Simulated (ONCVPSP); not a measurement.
# Pseudopotential generation for Cl: ONCV, PBE

Aim: build the potential from the settings below, then test how well it stands in for the atom: other configurations, scattering, ghost states and the plane-wave cutoff that it needs.

The numbers are computed with ONCVPSP 4.0.1.1 (patched build) (PBE, scalar-relativistic, spin-unpolarised reference atom).

## (1) Starting point

Typed settings, in words:

```
element                 : chlorine (Cl, Z = 17)
type                    : optimised norm-conserving Vanderbilt (ONCV)
frozen core             : [Ne]
valence charge          : 7
reference configuration : 3s1 3p6
partial waves           : 3s: rc 1.35 bohr, ncon 4, nbas 7, qcut 5.3 1/bohr, 3 projectors, debl 2.9 Ha; 3p: rc 1.05 bohr, ncon 4, nbas 7, qcut 8.4 1/bohr, 1 projector; d scattering state at 0.11 Ha: rc 1.45 bohr, ncon 3, nbas 8, qcut 7.7 1/bohr, 2 projectors, debl 1.4 Ha
local potential         : polynomial inside 0.65 bohr (lpopt 5, dvloc0 4 Ha)
core correction         : Teter function, fcfact 5.5, rcfact 1.1
```

An earlier all-electron run gives the scale for the radii.

All-electron outer shells of the reference configuration (PBE, scalar-relativistic, ld1.x):

| shell | level (eV) | outermost node (bohr) | outermost maximum (bohr) |
| --- | --- | --- | --- |
| 2s | -254.06 | 0.12 | 0.36 |
| 2p | -192.98 | – | 0.30 |
| 3s | -21.35 | 0.55 | 1.27 |
| 3p | -9.14 | 0.53 | 1.43 |

## (2) Generating the potential

Cl.dat

```
# ATOM AND REFERENCE CONFIGURATION
# atsym  z   nc   nv     iexc    psfile
  Cl 17.00    3    2        4      upf
#
#   n    l    f
    1    0    2.00
    2    0    2.00
    2    1    6.00
    3    0    1.00
    3    1    6.00
#
# PSEUDOPOTENTIAL AND OPTIMIZATION
# lmax
    2
#
#   l,   rc,      ep,       ncon, nbas, qcut
    0    1.35    0.00    4    7    5.30
    1    1.05    0.00    4    7    8.40
    2    1.45    0.11    3    8    7.70
#
# LOCAL POTENTIAL
# lloc, lpopt,  rc(5),   dvloc0
    4    5    0.65    4.00
#
# VANDERBILT-KLEINMAN-BYLANDER PROJECTORs
# l, nproj, debl
    0    3    2.90
    1    1    3.00
    2    2    1.40
#
# MODEL CORE CHARGE
# icmod, fcfact, rcfact
    3    5.50    1.10
#
# LOG DERIVATIVE ANALYSIS
# epsh1, epsh2, depsh
   -2.00    5.00    0.02
#
# OUTPUT GRID
# rlmax, drl
    6.00    0.01
#
# TEST CONFIGURATIONS
# ncnf
    4
# nvcnf
#   n    l    f
    2
    3    0    2.00
    3    1    5.00
#
    2
    3    0    2.00
    3    1    4.00
#
    2
    3    0    2.00
    3    1    3.00
#
    2
    3    0    2.00
    3    1    4.50
#
```

Launch:

```
$ oncvpsp.x < Cl.dat > Cl.out
```

What the program wrote to Cl.out (without the consistency checks and plot data):

```text
ONCVPSP  (Optimized Norm-Conservinng Vanderbilt PSeudopotential)
scalar-relativistic version 4.0.1.1, modified

#   n    l    f        energy (Ha)
    1    0    2.00    -1.0115939E+02
    2    0    2.00    -9.3365921E+00
    2    1    6.00    -7.0917689E+00
    3    0    1.00    -7.8450552E-01
    3    1    6.00    -3.3585091E-01

Reference configufation results
  iterations    23
  all-electron total energy (Ha)   -4.60986679D+02

Begin loop to  construct optimized pseudo wave functions
and semi-local pseudopoentials for all angular momenta

   Wellstate for l =  0  n =  5
     eigenvalue =   2.1155
     asymptotic potential =   2.6155
     half-point radius =  3.4399

   Wellstate for l =  0  n =  6
     eigenvalue =   5.0155
     asymptotic potential =   5.5155
     half-point radius =  3.1027

Calculating optimized projector #   1

 for l=   0

    Fraction of norm inside rc  0.427720
    Optimizing pswf for qcut=   5.29 a_B^-1,  ecut=  13.97 Ha
    Residual kinetic energy error=  2.22D-03 Ha

    Energy error per electron        Cutoff
         Ha          eV             Ha
         0.01000     0.27211       10.90
         0.00100     0.02721       20.44
         0.00010     0.00272       56.50
         0.00001     0.00027       68.20

Calculating optimized projector #   2

 for l=   0

    Fraction of norm inside rc  0.079714
    Optimizing pswf for qcut=   5.29 a_B^-1,  ecut=  13.97 Ha
    Residual kinetic energy error=  2.94D-03 Ha

    Energy error per electron        Cutoff
         Ha          eV             Ha
         0.01000     0.27211       11.43
         0.00100     0.02721       17.07
         0.00010     0.00272       51.57
         0.00001     0.00027       92.71

Calculating optimized projector #   3

 for l=   0

    Fraction of norm inside rc  0.057029
    Optimizing pswf for qcut=   5.29 a_B^-1,  ecut=  13.97 Ha
    Residual kinetic energy error=  1.44D-02 Ha

    Energy error per electron        Cutoff
         Ha          eV             Ha
         0.01000     0.27211       14.86
         0.00100     0.02721       57.65
         0.00010     0.00272      114.31
         0.00001     0.00027      130.98

Calculating optimized projector #   1

 for l=   1

    Fraction of norm inside rc  0.135737
    Optimizing pswf for qcut=   8.39 a_B^-1,  ecut=  35.17 Ha
    Residual kinetic energy error=  2.01D-03 Ha

    Energy error per electron        Cutoff
         Ha          eV             Ha
         0.01000     0.27211        6.72
         0.00100     0.02721       63.45
         0.00010     0.00272      129.16
         0.00001     0.00027      181.94

   Wellstate for l =  2  n =  3
     eigenvalue =   0.1100
     asymptotic potential =   0.6100
     half-point radius = 14.2361

   Wellstate for l =  2  n =  4
     eigenvalue =   1.5100
     asymptotic potential =   2.0100
     half-point radius =  3.2025

Calculating optimized projector #   1

 for l=   2

    Fraction of norm inside rc  0.023562
    Optimizing pswf for qcut=   7.71 a_B^-1,  ecut=  29.74 Ha
    Residual kinetic energy error=  4.06D-06 Ha

    Energy error per electron        Cutoff
         Ha          eV             Ha
         0.01000     0.27211        7.88
         0.00100     0.02721       16.16
         0.00010     0.00272       22.48
         0.00001     0.00027       27.58

Calculating optimized projector #   2

 for l=   2

    Fraction of norm inside rc  0.245935
    Optimizing pswf for qcut=   7.71 a_B^-1,  ecut=  29.74 Ha
    Residual kinetic energy error=  3.14D-04 Ha

    Energy error per electron        Cutoff
         Ha          eV             Ha
         0.01000     0.27211       21.10
         0.00100     0.02721       27.08
         0.00010     0.00272       37.60
         0.00001     0.00027       94.26

Construct Vanderbilt / Kleinmman-Bylander projectors

B matrix Hermiticity error, ll=   0
   1   2   -1.9101E-04
   1   3    3.6704E-04
   2   3    1.2148E-04

  Orthonormal projector coefficients  5.1841E+01  1.0965E+01  1.2945E+00

B matrix Hermiticity error, ll=   2
   1   2    1.9020E-05

  Orthonormal projector coefficients -3.9983E+00 -3.0386E+00

Model core correction analysis
  based on d2Exc/dn_idn_j

d2excae - all-electron derivatives

   -3.624453D-02   -2.993989D-02
   -2.994075D-02   -2.740346D-02

d2excps - pseudofunction derivatives with no core correction

   -3.827377D-02   -3.141331D-02
   -3.141472D-02   -2.842467D-02

rms 2nd derivative error    1.541447E-03

rmatch, rhocmatch    0.8346    2.8309

Teter function model core charge with specified parameters

d2excps - pseudofunction derivatives with core correction

   -3.784676D-02   -3.092326D-02
   -3.092479D-02   -2.792103D-02

rms 2nd derivative error    1.092060E-03

Pseudoatom total energy  -14.504142

Diagnostic tests using Vanderbilt-Kleinman-Bylander pseudopotentials
  1 or more projectors used as specified by nproj input data

   l    rcore       rmatch      e in        delta e   norm test  slope test

   0   1.3548664   1.3960031  -0.7845055  -0.0000084   1.0000561   1.0000948
   0   1.3548664   1.3960031   2.1154945   0.0000008   1.0002505   1.0002505
   0   1.3548664   1.3960031   5.0154945   0.0000835   1.0003839   1.0003839

   1   1.0538560   1.0858534  -0.3358509   0.0000153   1.0000246   1.0000110

   2   1.4557012   1.4998995   0.1100000  -0.0001274   1.0000291   1.0000291
   2   1.4557012   1.4998995   1.5100000  -0.0000217   1.0000996   1.0000996

 Testing for bound ghosts
   n   l    E NL Schr. Eq   E Basis Diag.   E Cutoff

   1   0       -0.784514       -0.779117    142.13

   2   1       -0.335836       -0.239355    136.59

 Testing for highly-localized positive-energy ghosts
       l    <radius>/rc     E Basis Diag.   E Cutoff

       0        0.756748        7.988039    142.13  WARNING - GHOST(+)

       0        0.977851       70.272973    142.13  WARNING - GHOST(+)

       0        0.583339      133.138045    142.13  WARNING - GHOST(+)

Test configuration 0

   n   l     f        eae           eps        diff
   1   0  2.0000 -101.15939060
   2   0  2.0000   -9.33659213
   2   1  6.0000   -7.09176892
   3   0  1.0000   -0.78450552   -0.78451389   -8.37D-06
   3   1  6.0000   -0.33585091   -0.33583561    1.53D-05

    Total energies and differences
      AE_ref= -4.60986679D+02  AE_tst= -4.60986679D+02  dif=  0.00D+00
      PS_ref= -1.45041424D+01  PS_tst= -1.45041424D+01  dif=  6.04D-14
      PSP excitation error= -6.04D-14

Test configuration 1

   n   l     f        eae           eps        diff
   1   0  2.0000 -101.10868280
   2   0  2.0000   -9.28644538
   2   1  6.0000   -7.04225176
   3   0  2.0000   -0.76041725   -0.76074666   -3.29D-04
   3   1  5.0000   -0.31586689   -0.31596251   -9.56D-05

    Total energies and differences
      AE_ref= -4.60986679D+02  AE_tst= -4.61433302D+02  dif= -4.47D-01
      PS_ref= -1.45041424D+01  PS_tst= -1.49509097D+01  dif= -4.47D-01
      PSP excitation error=  1.44D-04

Test configuration 2

   n   l     f        eae           eps        diff
   1   0  2.0000 -101.58997250
   2   0  2.0000   -9.75782389
   2   1  6.0000   -7.51474620
   3   0  2.0000   -1.17943899   -1.17929264    1.46D-04
   3   1  4.0000   -0.71388463   -0.71364004    2.45D-04

    Total energies and differences
      AE_ref= -4.60986679D+02  AE_tst= -4.60923400D+02  dif=  6.33D-02
      PS_ref= -1.45041424D+01  PS_tst= -1.44410030D+01  dif=  6.31D-02
      PSP excitation error=  1.40D-04

Test configuration 3

   n   l     f        eae           eps        diff
   1   0  2.0000 -102.16287788
   2   0  2.0000  -10.31132582
   2   1  6.0000   -8.07035097
   3   0  2.0000   -1.65066312   -1.64944632    1.22D-03
   3   1  3.0000   -1.16439521   -1.16336448    1.03D-03

    Total energies and differences
      AE_ref= -4.60986679D+02  AE_tst= -4.59988241D+02  dif=  9.98D-01
      PS_ref= -1.45041424D+01  PS_tst= -1.35063724D+01  dif=  9.98D-01
      PSP excitation error=  6.68D-04

Test configuration 4

   n   l     f        eae           eps        diff
   1   0  2.0000 -101.33708112
   2   0  2.0000   -9.51096942
   2   1  6.0000   -7.26722044
   3   0  2.0000   -0.96249087   -0.96264762   -1.57D-04
   3   1  4.5000   -0.50749013   -0.50746745    2.27D-05

    Total energies and differences
      AE_ref= -4.60986679D+02  AE_tst= -4.61228144D+02  dif= -2.41D-01
      PS_ref= -1.45041424D+01  PS_tst= -1.47457110D+01  dif= -2.42D-01
      PSP excitation error=  1.03D-04
```

It took 2.8 s on 1 thread of Neoverse-V2, shared host.

All-electron and pseudo partial waves u(r) = r·R(r), from the program's wave files:

| r (bohr) | 3s AE | 3s PS |
| --- | --- | --- |
| 0.072 | 0.1936 | 0.0194 |
| 0.145 | -0.1062 | 0.0428 |
| 0.217 | -0.3469 | 0.0728 |
| 0.290 | -0.4377 | 0.1116 |
| 0.362 | -0.3999 | 0.1588 |
| 0.435 | -0.2780 | 0.2151 |
| 0.507 | -0.1154 | 0.2781 |
| 0.580 | 0.0635 | 0.3489 |
| 0.652 | 0.2350 | 0.4246 |
| 0.725 | 0.3929 | 0.5054 |
| 0.798 | 0.5291 | 0.5877 |
| 0.870 | 0.6404 | 0.6662 |
| 0.942 | 0.7291 | 0.7376 |
| 1.015 | 0.7970 | 0.7983 |
| 1.088 | 0.8447 | 0.8441 |
| 1.160 | 0.8740 | 0.8735 |
| 1.232 | 0.8883 | 0.8881 |
| 1.305 | 0.8899 | 0.8898 |
| 1.378 | 0.8808 | 0.8808 |
| 1.450 | 0.8635 | 0.8635 |
| 1.522 | 0.8397 | 0.8397 |
| 1.595 | 0.8106 | 0.8105 |
| 1.668 | 0.7778 | 0.7778 |
| 1.740 | 0.7430 | 0.7430 |
| 1.812 | 0.7067 | 0.7067 |
| 1.885 | 0.6692 | 0.6692 |

Densities times 4π (e/bohr³); a dash where the program caps the true core:

| r (bohr) | pseudo valence | true core | model core |
| --- | --- | --- | --- |
| 0.072 | 0.1489 | – | 15.27 |
| 0.217 | 0.6366 | – | 13.04 |
| 0.362 | 1.252 | – | 9.451 |
| 0.507 | 1.904 | – | 5.754 |
| 0.652 | 2.357 | 13.73 | 2.887 |
| 0.798 | 2.658 | 3.897 | 1.146 |
| 0.942 | 3 | 1.11 | 0.3463 |
| 1.088 | 3.083 | 0.3113 | 0.0679 |
| 1.232 | 2.798 | 0.08909 | 0.00628 |
| 1.378 | 2.342 | 0.02511 | 1.954e-06 |
| 1.522 | 1.871 | 0.00726 | 0.0003281 |
| 1.668 | 1.444 | 0.002073 | 0.0001263 |
| 1.812 | 1.095 | 0.0006062 | 1.601e-06 |

## (3) Transferability, from the output's test configurations

Energies count from the reference configuration 3s1 3p6; the error is all-electron less pseudo.

```csv
valence configuration,charge,ΔE all-electron (eV),error AE − PS (meV)
3s2 3p5,0,-12.153,+3.9
3s2 3p4,+1,1.722,+3.8
3s2 3p3,+2,27.169,+18
3s2 3p4.5,+0.5,-6.571,+2.8
```

## (4) Logarithmic derivatives

Taken from the files of the generation run. The phase is arctan(r·R′/R) of the radial function R, unwrapped, with energies in Ha. A pole is an energy at which the radial function vanishes at the test radius. The pseudo phase is shifted by a multiple of π to meet the all-electron one at the reference energy. Levels narrower than the energy grid can be missing from the poles. The last column is the largest difference on the grid between −0.5 and +0.5 Ha.

| channel | radius (bohr) | reference (Ha) | poles AE | poles PS | window around the reference with phases within 0.05 rad (Ha) | largest difference near zero (rad) |
| --- | --- | --- | --- | --- | --- | --- |
| s | 1.37 | -0.78 | 2.64 | 2.64 | the whole range | 0.000 |
| p | 1.07 | -0.34 | none | 4.03 | below 1.1 | 0.016 |
| d | 1.47 | 0.11 | 2.69 | 2.69 | the whole range | 0.000 |

Phases (rad) along the scan:

| E (Ha) | p AE | p PS | d AE | d PS |
| --- | --- | --- | --- | --- |
| -1.98 | 0.734 | 0.698 | 1.076 | 1.075 |
| -1.62 | 0.616 | 0.588 | 1.005 | 1.005 |
| -1.26 | 0.469 | 0.451 | 0.905 | 0.905 |
| -0.90 | 0.290 | 0.281 | 0.754 | 0.754 |
| -0.54 | 0.079 | 0.078 | 0.513 | 0.513 |
| -0.18 | -0.149 | -0.150 | 0.130 | 0.129 |
| 0.18 | -0.374 | -0.383 | -0.364 | -0.365 |
| 0.54 | -0.577 | -0.601 | -0.790 | -0.790 |
| 0.90 | -0.747 | -0.788 | -1.069 | -1.069 |
| 1.26 | -0.885 | -0.944 | -1.244 | -1.244 |
| 1.62 | -0.996 | -1.070 | -1.362 | -1.362 |
| 1.98 | -1.085 | -1.174 | -1.447 | -1.447 |
| 2.34 | -1.157 | -1.262 | -1.515 | -1.515 |
| 2.70 | -1.217 | -1.337 | -1.573 | -1.573 |
| 3.06 | -1.266 | -1.404 | -1.626 | -1.627 |
| 3.42 | -1.309 | -1.467 | -1.679 | -1.681 |
| 3.78 | -1.345 | -1.527 | -1.737 | -1.740 |
| 4.14 | -1.376 | -1.589 | -1.807 | -1.813 |
| 4.50 | -1.404 | -1.656 | -1.898 | -1.911 |
| 4.86 | -1.429 | -1.734 | -2.034 | -2.063 |

## (5) Plane-wave cutoff and ghosts

Read off the output, the cutoffs (Ha) at which the residual kinetic energy of the hardest occupied pseudo-wave falls to 1 and 0.1 mHa per electron: 63 Ha and 129 Ha.

The program's own ghost test: no bound ghost flagged; GHOST(+) flagged for s at 217.4 eV, s at 1912.2 eV, s at 3622.9 eV.

Cutoff (Ha) at which the first wave of each channel reaches a given error (Ha per electron):

| error | s | p | d |
| --- | --- | --- | --- |
| 1.0e-02 | 10.9 | 6.7 | 7.9 |
| 3.2e-03 | 13.3 | 30.4 | 12.2 |
| 1.0e-03 | 20.4 | 63.5 | 16.2 |
| 3.2e-04 | 45.2 | 115.3 | 19.5 |
| 1.0e-04 | 56.5 | 129.2 | 22.5 |
| 3.2e-05 | 63.0 | 141.3 | 25.3 |
| 1.0e-05 | 68.2 | 181.9 | 27.6 |

## (6) Summary of results

```
                                                quantity                                                                value
  cutoffs for 1 and 0.1 mHa per electron, occupied waves                                                     63 Ha and 129 Ha
                                            bound ghosts                                                           none found
                                          GHOST(+) flags  s at 217 eV, s at 1912 eV (1 near or above the test basis's cutoff)
                            largest test error (AE − PS)                                                 +18 meV, for 3s2 3p3
largest phase difference near zero energy, channels read                                                            0.016 rad
 rms error of d²Exc/dn², without and with the model core                                                    1.54 and 1.09 mHa
```

What this shows: By total energies transferability is good: the largest error is 18 meV on 27.2 eV, for 3s2 3p3. By its cutoff, 63 Ha for the looser tolerance, it is hard. At the looser tolerance the 3p wave is the slowest; 3s needs 20 Ha. No bound ghost shows below the valence levels. Near zero energy the phases of the channels with partial waves agree within 0.016 rad. The program also flags highly localised states, GHOST(+) (s). These are tests on the free atom; a crystal test is still owed.
